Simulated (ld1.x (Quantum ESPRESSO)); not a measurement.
**Pseudopotential generation for Sb: TM, LDA (PW92)**

Task: generate the file, and judge it by its errors in other configurations, its logarithmic derivatives, its ghosts and its cutoff.

Program: ld1.x (Quantum ESPRESSO) 7.5. Reference atom: LDA (PW92), scalar-relativistic, spherical and spin-unpolarised. All values are calculated.

## 1. Starting point

Typed settings, in words:

| Quantity | Value |
| --- | --- |
| element | antimony (Sb, Z = 51) |
| type | norm-conserving Troullier–Martins (Kleinman–Bylander form) |
| frozen core | [Kr] 4d10 |
| valence charge | 5 |
| reference configuration | 5s2 5p3 |
| partial waves | 5s (bound): rc 2.00 bohr; 5p (bound): rc 1.85 bohr; 5d channel at 0.25 Ry: rc 1.70 bohr |
| local potential | all-electron potential smoothed inside 1.75 bohr (lloc = -2) |
| core correction | Bessel-smoothed model core inside 0.80 bohr |

The nodes and maxima of the atom's own shells, from an earlier all-electron run, set the scale for the radii.

All-electron outer shells of the reference configuration (LDA (PW92), scalar-relativistic, ld1.x):

```tsv
shell	level (eV)	outermost node (bohr)	outermost maximum (bohr)
4p	-101.61	0.39	0.76
4d	-33.56	0.38	0.84
5s	-13.09	0.95	1.88
5p	-4.99	1.04	2.32
```

## 2. The generation run

Contents of Sb.in:

```
 &input
   title='Sb', zed=51., rel=1, dft='PW', iswitch=3,
   config='[Kr] 4d10 5s2 5p3 5d-2',
   nld=3, rlderiv=2.20, eminld=-3.0, emaxld=5.0, deld=0.02
 /
 &inputp
   pseudotype=2, tm=.true., lloc=-2, rcloc=1.75,
   nlcc=.true., new_core_ps=.true., rcore=0.80,
   file_pseudopw='Sb.UPF', file_wfcaegen='ae.wfc', file_wfcncgen='nc.wfc', file_beta='beta', file_chi='chi'
 /
3
5S  1  0   2.00   0.00  2.00  2.00  0.0
5P  2  1   3.00   0.00  1.85  1.85  0.0
5D  3  2  -2.00   0.25  1.70  1.70  0.0
 &test
   configts(1)='5s2 5p3'
 /
```

Started as:

```bash
$ ld1.x < Sb.in > Sb.out
```

Output in Sb.out (without the banner and most projector matrices):

```text
     Program LD1 v.7.5
     --------------------------- All-electron run ----------------------------

     Sb
     scalar relativistic calculation

     atomic number is 51.00
     dft =PW   lsd =0 sic =0 latt =0  beta=0.20 tr2=1.0E-14
     Exchange-correlation= PW
                           (   1   4   0   0   0   0   0)
     mesh =1243 r(mesh) =  98.80758 a.u. xmin = -7.00 dx = 0.01250
     1 Ry =  13.60569312 eV, c = 137.03599908

     n l     nl                  e(Ry)          e(Ha)          e(eV)
     1 0     1S 1( 2.00)     -2224.8633     -1112.4317    -30270.8078
     2 0     2S 1( 2.00)      -338.6274      -169.3137     -4607.2603
     2 1     2P 1( 6.00)      -304.1820      -152.0910     -4138.6070
     3 0     3S 1( 2.00)       -66.3499       -33.1749      -902.7364
     3 1     3P 1( 6.00)       -55.1207       -27.5603      -749.9548
     4 0     4S 1( 2.00)       -10.9142        -5.4571      -148.4955
     4 1     4P 1( 6.00)        -7.4679        -3.7340      -101.6061
     3 2     3D 1(10.00)       -37.9340       -18.9670      -516.1182
     4 2     4D 1(10.00)        -2.4665        -1.2332       -33.5583
     5 0     5S 1( 2.00)        -0.9618        -0.4809       -13.0853
     5 1     5P 1( 3.00)        -0.3670        -0.1835        -4.9927

     final scf error:  8.4E-15 reached in  36 iterations

     Etot =  -12951.934647 Ry,   -6475.967323 Ha, -176220.048155 eV

     Ekin =   13543.010712 Ry,    6771.505356 Ha,  184262.047709 eV
     Encl =  -31335.942556 Ry,  -15667.971278 Ha, -426347.218133 eV
     Eh   =    5170.143085 Ry,    2585.071543 Ha,   70343.380223 eV
     Exc  =    -329.145889 Ry,    -164.572944 Ha,   -4478.257954 eV

     normalization and overlap integrals

     s(1S/1S) =  1.000000  <r> =   0.0284  <r2> =    0.0011  r(max) =   0.0184
     s(2S/2S) =  1.000000  <r> =   0.1227  <r2> =    0.0178  r(max) =   0.1034
     s(2P/2P) =  1.000000  <r> =   0.1072  <r2> =    0.0140  r(max) =   0.0826
     s(3S/3S) =  1.000000  <r> =   0.3311  <r2> =    0.1253  r(max) =   0.2991
     s(3P/3P) =  1.000000  <r> =   0.3292  <r2> =    0.1257  r(max) =   0.2954
     s(4S/4S) =  1.000000  <r> =   0.7907  <r2> =    0.7076  r(max) =   0.7266
     s(4P/4P) =  1.000000  <r> =   0.8524  <r2> =    0.8303  r(max) =   0.7639
     s(3D/3D) =  1.000000  <r> =   0.3057  <r2> =    0.1108  r(max) =   0.2449
     s(4D/4D) =  1.000000  <r> =   1.0318  <r2> =    1.2596  r(max) =   0.8442
     s(5S/5S) =  1.000000  <r> =   2.2153  <r2> =    5.5935  r(max) =   1.8789
     s(5P/5P) =  1.000000  <r> =   2.9039  <r2> =    9.8264  r(max) =   2.3237

     ------------------------ End of All-electron run ------------------------

     --------------------- Generating NC pseudopotential ---------------------

      Generating local potential from pseudized AE potential:
      Matching radius rcloc =   1.7500
      Enforcing V''(0)=0 (lloc=-2)

      Local pseudo, rcloc= 1.765 Estimated cut-off energy=    10.29 Ry

      Computing core charge for nlcc:

       r > 0.80 : true rho core
      Core charge pseudized with two Bessel functions
      Integrated core pseudo-charge :  21.55

      Wfc   5S  rcut= 2.000  Using Troullier-Martins method

      Wfc   5P  rcut= 1.856  Using Troullier-Martins method

      Wfc   5D  rcut= 1.679  Using Troullier-Martins method

     ------------------- End of pseudopotential generation -------------------

     [... the all-electron block is printed once more ...]


     Computing logarithmic derivative in   2.19667
     Computing logarithmic derivative in   2.19667
     Computing the partial wave expansion
     R is outside the sphere for l=    0 j= 0.00
     R is outside the sphere for l=    1 j= 0.00
     R is outside the sphere for l=    2 j= 0.00

     ---------------------- Testing the pseudopotential ----------------------

     Sb
     scalar relativistic calculation

     atomic number is 51.00   valence charge is  5.00
     dft =PW   lsd =0 sic =0 latt =0  beta=0.20 tr2=1.0E-14
     mesh =1243 r(mesh) =  98.80758 xmin = -7.00 dx = 0.01250

     n l     nl             e AE (Ry)        e PS (Ry)    De AE-PS (Ry)
     1 0     5S   1( 2.00)       -0.96175       -0.96176        0.00001
     2 1     5P   1( 3.00)       -0.36695       -0.36695       -0.00000

     eps = 1.8E-16  iter =  4

     Etot =  -12951.934647 Ry,   -6475.967323 Ha, -176220.048155 eV
     Etotps =   -56.842499 Ry,     -28.421249 Ha,    -773.381591 eV

     Ekin =       3.246129 Ry,       1.623065 Ha,      44.165840 eV
     Encl =     -21.804107 Ry,     -10.902053 Ha,    -296.659983 eV
     Ehrt =       8.605973 Ry,       4.302986 Ha,     117.090222 eV
     Ecxc =     -49.250812 Ry,     -24.625406 Ha,    -670.091435 eV
     (Ecc =     -45.710370 Ry,     -22.855185 Ha,    -621.921266 eV)
     Epseu=       2.360318 Ry,       1.180159 Ha,      32.113765 eV

     ---------------------- End of pseudopotential test ----------------------
```

Wall time 1.9 s (1 thread of Neoverse-V1, shared host). (Generation and the later configuration tests together.)

All-electron and pseudo partial waves u(r) = r·R(r), from the program's wave files:

| r (bohr) | 5p AE | 5p PS |
| --- | --- | --- |
| 0.100 | -0.0684 | 0.0032 |
| 0.200 | 0.1624 | 0.0126 |
| 0.300 | 0.1392 | 0.0276 |
| 0.400 | -0.0313 | 0.0473 |
| 0.500 | -0.1910 | 0.0706 |
| 0.600 | -0.2763 | 0.0964 |
| 0.700 | -0.2840 | 0.1238 |
| 0.800 | -0.2335 | 0.1523 |
| 0.900 | -0.1475 | 0.1820 |
| 1.000 | -0.0444 | 0.2135 |
| 1.100 | 0.0628 | 0.2480 |
| 1.200 | 0.1662 | 0.2866 |
| 1.300 | 0.2609 | 0.3301 |
| 1.400 | 0.3448 | 0.3783 |
| 1.500 | 0.4170 | 0.4295 |
| 1.600 | 0.4774 | 0.4805 |
| 1.700 | 0.5268 | 0.5272 |
| 1.800 | 0.5660 | 0.5660 |
| 1.900 | 0.5962 | 0.5962 |
| 2.000 | 0.6182 | 0.6182 |
| 2.100 | 0.6331 | 0.6331 |
| 2.200 | 0.6418 | 0.6418 |
| 2.300 | 0.6453 | 0.6453 |
| 2.400 | 0.6443 | 0.6443 |
| 2.500 | 0.6395 | 0.6395 |
| 2.600 | 0.6316 | 0.6316 |

## 3. Transferability test

Contents of Sb.test.in:

```
 &input
   title='Sb', zed=51., rel=1, dft='PW', iswitch=2,
   config='[Kr] 4d10 5s2 5p3 5d-2'
 /
 &test
   file_pseudo='Sb.UPF', nconf=10,
   configts(1)='5s2 5p3',
   configts(2)='5s2 5p2',
   configts(3)='5s2 5p1',
   configts(4)='5s2 5p0',
   configts(5)='5s1 5p3',
   configts(6)='5s1 5p4',
   configts(7)='5s2 5p2.5',
   configts(8)='5s1 5p0',
   configts(9)='5s2 5p3', lsdts(9)=1,
   configts(10)='5s2 5p2', lsdts(10)=1
 /
```

Started as:

```bash
$ ld1.x < Sb.test.in > Sb.test.out
```

Sb.test.out, the pseudopotential blocks:

```text
     ---------------------- Testing the pseudopotential ----------------------

     Sb
     scalar relativistic calculation

     atomic number is 51.00   valence charge is  5.00
     dft =PW   lsd =0 sic =0 latt =0  beta=0.20 tr2=1.0E-14
     mesh =1243 r(mesh) =  98.80758 xmin = -7.00 dx = 0.01250

     n l     nl             e AE (Ry)        e PS (Ry)    De AE-PS (Ry)
     1 0     5S   1( 2.00)       -0.96175       -0.96176        0.00001
     2 1     5P   1( 3.00)       -0.36695       -0.36695       -0.00000

     eps = 2.4E-17  iter =  4

     Etot =  -12951.934647 Ry,   -6475.967323 Ha, -176220.048155 eV
     Etotps =   -56.842499 Ry,     -28.421249 Ha,    -773.381592 eV

     Ekin =       3.246129 Ry,       1.623065 Ha,      44.165840 eV
     Encl =     -21.804107 Ry,     -10.902053 Ha,    -296.659983 eV
     Ehrt =       8.605973 Ry,       4.302986 Ha,     117.090222 eV
     Ecxc =     -49.250812 Ry,     -24.625406 Ha,    -670.091435 eV
     (Ecc =     -45.710370 Ry,     -22.855185 Ha,    -621.921266 eV)
     Epseu=       2.360318 Ry,       1.180159 Ha,      32.113765 eV

     ---------------------- End of pseudopotential test ----------------------

     ---------------------- Testing the pseudopotential ----------------------

     Sb
     [...]
     n l     nl             e AE (Ry)        e PS (Ry)    De AE-PS (Ry)
     1 0     5S   1( 2.00)       -1.54004       -1.54077        0.00073
     2 1     5P   1( 2.00)       -0.89873       -0.89912        0.00038

     eps = 1.4E-15  iter =  7

     Etot =  -12951.308826 Ry,   -6475.654413 Ha, -176211.533425 eV
     Etotps =   -56.216428 Ry,     -28.108214 Ha,    -764.863464 eV
     dEtot_ae =       0.625821 Ry
     dEtot_ps =       0.626071 Ry,   Delta E=      -0.000250 Ry

     [...]
     ---------------------- End of pseudopotential test ----------------------

     ---------------------- Testing the pseudopotential ----------------------

     Sb
     [...]
     n l     nl             e AE (Ry)        e PS (Ry)    De AE-PS (Ry)
     1 0     5S   1( 2.00)       -2.19149       -2.19562        0.00413
     2 1     5P   1( 1.00)       -1.49989       -1.50290        0.00300

     eps = 7.4E-15  iter = 12

     Etot =  -12950.114663 Ry,   -6475.057331 Ha, -176195.286008 eV
     Etotps =   -55.020565 Ry,     -27.510282 Ha,    -748.592920 eV
     dEtot_ae =       1.819984 Ry
     dEtot_ps =       1.821934 Ry,   Delta E=      -0.001950 Ry

     [...]
     ---------------------- End of pseudopotential test ----------------------

     ---------------------- Testing the pseudopotential ----------------------

     Sb
     [...]
     n l     nl             e AE (Ry)        e PS (Ry)    De AE-PS (Ry)
     1 0     5S   1( 2.00)       -2.89550       -2.90890        0.01340  !
     2 1     5P   1( 0.00)       -2.15025       -2.16148        0.01123  !

     eps = 3.4E-15  iter =  7

     Etot =  -12948.293384 Ry,   -6474.146692 Ha, -176170.506251 eV
     Etotps =   -53.192389 Ry,     -26.596194 Ha,    -723.719321 eV
     dEtot_ae =       3.641263 Ry
     dEtot_ps =       3.650110 Ry,   Delta E=      -0.008847 Ry

     [...]
     ---------------------- End of pseudopotential test ----------------------

     ---------------------- Testing the pseudopotential ----------------------

     Sb
     [...]
     n l     nl             e AE (Ry)        e PS (Ry)    De AE-PS (Ry)
     1 0     5S   1( 1.00)       -1.60112       -1.60326        0.00214
     2 1     5P   1( 3.00)       -0.94581       -0.94671        0.00090

     eps = 1.9E-15  iter =  7

     Etot =  -12950.660499 Ry,   -6475.330249 Ha, -176202.712483 eV
     Etotps =   -55.567273 Ry,     -27.783636 Ha,    -756.031262 eV
     dEtot_ae =       1.274148 Ry
     dEtot_ps =       1.275226 Ry,   Delta E=      -0.001077 Ry

     [...]
     ---------------------- End of pseudopotential test ----------------------

     ---------------------- Testing the pseudopotential ----------------------

     Sb
     [...]
     n l     nl             e AE (Ry)        e PS (Ry)    De AE-PS (Ry)
     1 0     5S   1( 1.00)       -1.02084       -1.02190        0.00106
     2 1     5P   1( 4.00)       -0.40867       -0.40878        0.00011

     eps = 2.1E-15  iter =  7

     Etot =  -12951.331077 Ry,   -6475.665538 Ha, -176211.836166 eV
     Etotps =   -56.238407 Ry,     -28.119204 Ha,    -765.162508 eV
     dEtot_ae =       0.603570 Ry
     dEtot_ps =       0.604092 Ry,   Delta E=      -0.000521 Ry

     [...]
     ---------------------- End of pseudopotential test ----------------------

     ---------------------- Testing the pseudopotential ----------------------

     Sb
     [...]
     n l     nl             e AE (Ry)        e PS (Ry)    De AE-PS (Ry)
     1 0     5S   1( 2.00)       -1.23998       -1.24014        0.00017
     2 1     5P   1( 2.50)       -0.62256       -0.62261        0.00005

     eps = 7.3E-15  iter = 10

     Etot =  -12951.688274 Ry,   -6475.844137 Ha, -176216.696077 eV
     Etotps =   -56.596066 Ry,     -28.298033 Ha,    -770.028706 eV
     dEtot_ae =       0.246373 Ry
     dEtot_ps =       0.246433 Ry,   Delta E=      -0.000059 Ry

     [...]
     ---------------------- End of pseudopotential test ----------------------

     ---------------------- Testing the pseudopotential ----------------------

     Sb
     [...]
     n l     nl             e AE (Ry)        e PS (Ry)    De AE-PS (Ry)
     1 0     5S   1( 1.00)       -3.69783       -3.73398        0.03615  !
     2 1     5P   1( 0.00)       -2.89028       -2.92315        0.03288  !

     eps = 5.8E-15  iter =  5

     Etot =  -12944.999662 Ry,   -6472.499831 Ha, -176125.692882 eV
     Etotps =   -49.874571 Ry,     -24.937285 Ha,    -678.578102 eV
     dEtot_ae =       6.934985 Ry
     dEtot_ps =       6.967928 Ry,   Delta E=      -0.032943 Ry

     [...]
     ---------------------- End of pseudopotential test ----------------------

     ---------------------- Testing the pseudopotential ----------------------

     Sb
     [...]
     n l     nl             e AE (Ry)        e PS (Ry)    De AE-PS (Ry)
     1 0     5S   1( 1.00)       -0.99905       -0.99940        0.00034
     2 1     5P   1( 3.00)       -0.40573       -0.40582        0.00009
     1 0     5S   2( 1.00)       -0.88407       -0.88501        0.00094
     2 1     5P   2( 0.00)       -0.28995       -0.29060        0.00064

     eps = 3.0E-15  iter = 10

     Etot =  -12952.020027 Ry,   -6476.010014 Ha, -176221.209816 eV
     Etotps =   -56.927509 Ry,     -28.463754 Ha,    -774.538217 eV
     dEtot_ae =      -0.085381 Ry
     dEtot_ps =      -0.085010 Ry,   Delta E=      -0.000370 Ry

     [...]
     ---------------------- End of pseudopotential test ----------------------

     ---------------------- Testing the pseudopotential ----------------------

     Sb
     [...]
     n l     nl             e AE (Ry)        e PS (Ry)    De AE-PS (Ry)
     1 0     5S   1( 1.00)       -1.57594       -1.57685        0.00091
     2 1     5P   1( 2.00)       -0.93598       -0.93633        0.00035
     1 0     5S   2( 1.00)       -1.48515       -1.48688        0.00172
     2 1     5P   2( 0.00)       -0.84160       -0.84287        0.00127

     eps = 5.4E-16  iter =  7

     Etot =  -12951.355311 Ry,   -6475.677656 Ha, -176212.165891 eV
     Etotps =   -56.262485 Ry,     -28.131243 Ha,    -765.490109 eV
     dEtot_ae =       0.579336 Ry
     dEtot_ps =       0.580013 Ry,   Delta E=      -0.000677 Ry

     [...]
     ---------------------- End of pseudopotential test ----------------------
```

Energies count from the reference configuration 5s2 5p3; the error is all-electron less pseudo. Spin-polarised rows fill open shells by Hund's rule and count from the unpolarised reference.

```csv
valence configuration,charge,ΔE all-electron (eV),error AE − PS (meV)
5s2 5p2,+1,8.515,-3.4
5s2 5p1,+2,24.762,-27
5s2 5p0,+3,49.542,-120
5s1 5p3,+1,17.336,-15
5s1 5p4,0,8.212,-7.1
5s2 5p2.5,+0.5,3.352,-0.8
5s1 5p0,+4,94.355,-448
5s2 5p3 (spin-polarised),0,-1.162,-5.0
5s2 5p2 (spin-polarised),+1,7.882,-9.2
```

## 4. Does it scatter like the atom?

Taken from the files of the generation run. The phase is arctan(r·u′/u) with u = r·R, unwrapped, with energies in Ry. A pole is an energy at which the radial function vanishes at the test radius. The pseudo phase is shifted by a multiple of π to meet the all-electron one at the reference energy. Levels narrower than the energy grid can be missing from the poles. The last column is the largest difference on the grid between −1 and +1 Ry.

| channel | radius (bohr) | reference (Ry) | poles AE | poles PS | window around the reference with phases within 0.05 rad (Ry) | largest difference near zero (rad) |
| --- | --- | --- | --- | --- | --- | --- |
| s | 2.20 | -0.96 | 1.71 | 1.13, 3.18 | below 1.1 | 0.035 |
| p | 2.20 | -0.37 | 3.39 | 2.41 | below 1.7 | 0.031 |
| d | 2.20 | 0.25 | -2.29 | 3.83 | -1.7 to 1.2 | 0.013 |

Phases (rad) along the scan:

| E (Ry) | s AE | s PS | d AE | d PS |
| --- | --- | --- | --- | --- |
| -3.00 | 1.148 | 1.142 | 1.150 | -1.722 |
| -2.52 | 1.045 | 1.038 | -1.016 | -1.763 |
| -2.04 | 0.852 | 0.844 | -1.695 | -1.793 |
| -1.56 | 0.422 | 0.414 | -1.783 | -1.822 |
| -1.08 | -0.396 | -0.397 | -1.837 | -1.855 |
| -0.60 | -1.001 | -1.004 | -1.889 | -1.897 |
| -0.12 | -1.267 | -1.277 | -1.952 | -1.954 |
| 0.36 | -1.401 | -1.420 | -2.040 | -2.040 |
| 0.84 | -1.481 | -1.516 | -2.180 | -2.193 |
| 1.32 | -1.536 | -1.611 | -2.436 | -2.523 |
| 1.80 | -1.578 | -1.883 | -2.938 | -3.297 |
| 2.28 | -1.613 | -4.483 | -3.630 | -4.085 |
| 2.76 | -1.644 | -4.659 | -4.094 | -4.428 |
| 3.24 | -1.673 | -4.718 | -4.329 | -4.592 |
| 3.72 | -1.704 | -4.757 | -4.460 | -4.694 |
| 4.20 | -1.738 | -4.790 | -4.541 | -4.773 |
| 4.68 | -1.778 | -4.821 | -4.598 | -4.847 |

## 5. Plane-wave convergence, by spherical Bessel functions

This step uses the generator's waves and projectors in a separate script. Basis: spherical Bessel functions vanishing at 20 bohr, q² up to the cutoff; potential fixed at the reference.

All-electron valence levels (Ry): 5s -0.9617, 5p -0.3669. The lowest levels of each channel (Ry) by cutoff; the last column sums, over occupied levels, occupation times the distance from the level at 400 Ry. A positive value at high cutoff is not a bound level.

| cutoff (Ry) | s #1 | p #1 | d #1 | f #1 | Σ f·Δε (mRy) |
| --- | --- | --- | --- | --- | --- |
| 8 | -0.9341 | -0.3568 | -0.0059 | 0.1109 | 86.3 |
| 12 | -0.9541 | -0.3611 | -0.0363 | 0.1109 | 33.6 |
| 18 | -0.9555 | -0.3617 | -0.0459 | 0.1109 | 28.9 |
| 25 | -0.9592 | -0.3647 | -0.0462 | 0.1109 | 12.5 |
| 30 | -0.9611 | -0.3662 | -0.0472 | 0.1109 | 4.3 |
| 35 | -0.9616 | -0.3666 | -0.0494 | 0.1109 | 2.1 |
| 45 | -0.9617 | -0.3667 | -0.0548 | 0.1109 | 1.7 |
| 55 | -0.9619 | -0.3669 | -0.0626 | 0.1109 | 0.6 |
| 70 | -0.9619 | -0.3670 | -0.0799 | 0.1109 | 0.2 |
| 400 | -0.9619 | -0.3671 | -3.7682 | 0.1109 | 0.0 |

The sum stays within 10 mRy from 30 Ry and within 1 mRy from 55 Ry. The sum leaves out empty levels, which can need more. Ghost test: ghost state, bound below the all-electron valence or empty levels of the same l: d at -51.3 eV.

## 6. What came out

| quantity | value |
| --- | --- |
| cutoffs for 10 and 1 mRy, occupied levels | 30 Ry and 55 Ry |
| bound ghosts | d at -51.27 eV |
| largest test error (AE − PS), unpolarised tests | -448 meV, for 5s1 5p0 |
| largest phase difference near zero energy, channels read | 0.035 rad |

In words: It has a bound ghost (d), a state that the atom doesn't have, and that rules the file out. By total energies transferability is poor: the largest error is 448 meV on 94.4 eV, for 5s1 5p0. That test lies far up in energy; among those under 40 eV, nearer to bonding, the largest error is 27 meV. By its cutoff, 30 Ry for the looser tolerance, it is soft on the atom at that tolerance. Of the channels read, s scatters worst near zero energy, by up to 0.04 rad. All of this concerns the isolated atom, not yet a solid.
